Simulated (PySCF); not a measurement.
# PBE/6-31G(d) (spherical functions) run of CH5BClP (SMILES CB(P)Cl)

What is the vertical ionisation energy of CH5BClP at PBE/6-31G* (spherical functions)? The job is set up through a Python script.

The results are computed with PySCF 2.14.0.

**1. Starting point**

CH5BClP: 9 atoms, total charge 0, spin state singlet. As SMILES, `CB(P)Cl`. The coordinates come from a GFN2-xTB relaxation. This is one conformer, not always the lowest.

Bond lengths: C1–B2 1.579 Å, B2–P3 1.903 Å, B2–Cl4 1.712 Å, C1–H5 1.091 Å, C1–H6 1.089 Å, C1–H7 1.087 Å, P3–H8 1.382 Å, P3–H9 1.381 Å. Some angles: C1–B2–P3 121.7°, C1–B2–Cl4 120.2°, P3–B2–Cl4 117.6°, B2–C1–H5 109.3°, B2–C1–H6 112.5°, B2–C1–H7 113.4°, B2–P3–H8 98.4°, B2–P3–H9 98.6°, H5–C1–H6 105.8°, H5–C1–H7 107.2°.

**2. The energy at PBE/6-31G(d) (spherical functions)**

Input file job.py:

```python
from pyscf import gto, dft

mol = gto.M(
    atom='''
C       -0.104010       1.173610      -0.518770
B       -0.220220      -0.393650      -0.369930
P        0.906160      -1.373220       0.810870
Cl      -1.229290      -1.287310      -1.425480
H        0.849320       1.422560      -0.988050
H       -0.103370       1.684690       0.442660
H       -0.887940       1.609040      -1.133070
H       -0.025350      -2.287020       1.266340
H        0.814710      -0.548720       1.915420
''',
    verbose=3,
    max_memory=1860,
    basis='6-31g*',
)

ks = dft.RKS(mol, xc='pbe')
ks.grids.level = 4
ks.conv_tol = 1e-10
ks.kernel()
if not ks.converged:
    ks = ks.newton().run(ks.mo_coeff, ks.mo_occ)

energy = ks.e_tot
print('Final energy', energy)
```

On the command line:

```sh
OMP_NUM_THREADS=1 python job.py
```

Standard output:

```text
converged SCF energy = -867.058373659976
Final energy -867.0583736599757
```

Wall time 13 s (1 thread of Arm Neoverse V1, shared host); peak memory 0.37 GiB.

**3. The doublet cation**

Input file job.py:

```python
from pyscf import gto, dft

molecule = gto.M(
    atom='''
C   -0.104010   1.173610  -0.518770
B   -0.220220  -0.393650  -0.369930
P    0.906160  -1.373220   0.810870
Cl  -1.229290  -1.287310  -1.425480
H    0.849320   1.422560  -0.988050
H   -0.103370   1.684690   0.442660
H   -0.887940   1.609040  -1.133070
H   -0.025350  -2.287020   1.266340
H    0.814710  -0.548720   1.915420
''',
    basis='6-31g*',
    max_memory=1860,
    charge=1,
    verbose=4,
    spin=1,
)

mf = dft.UKS(molecule, xc='pbe')
mf.grids.level = 4
mf.conv_tol = 1e-10
mf.kernel()
if not mf.converged:
    mf = mf.newton().run(mf.mo_coeff, mf.mo_occ)

energy = mf.e_tot
print('Final energy', energy)
```

On the command line:

```sh
OMP_NUM_THREADS=1 python job.py
```

Standard output:

```text
PySCF version 2.14.0

[... 114 lines left out ...]
converged SCF energy = -866.721618583503  <S^2> = 0.75333934  2S+1 = 2.0033366
Final energy -866.7216185835026
```

It took 24 s on 1 thread of Arm Neoverse V1, shared host; peak memory 0.4 GiB.

**4. What came out**

At PBE/6-31G* (spherical functions):

| quantity | value |
| --- | --- |
| singlet CH5BClP: total energy | -867.05837 Eh |
| singlet CH5BClP: dipole moment | 1.44 D |
| singlet CH5BClP: HOMO energy | -6.11 eV |
| singlet CH5BClP: LUMO energy | -1.97 eV |
| singlet CH5BClP: HOMO–LUMO gap | 4.14 eV |
| doublet cation: total energy | -866.72162 Eh |
| doublet cation: HOMO energy (highest over α and β) | -12.97 eV |
| doublet cation: LUMO energy (lowest over α and β) | -12.16 eV |
| doublet cation: ⟨S²⟩ | 0.753 |
| vertical ionisation energy (to the doublet cation) | 9.164 eV |

Removing an electron at fixed nuclei costs 9.16 eV (211 kcal/mol). The negative HOMO energy of the first species, 6.11 eV, lies 3.05 eV below that difference. Mulliken charges (singlet CH5BClP) run from -0.61 on C1 to +0.19 on H5.
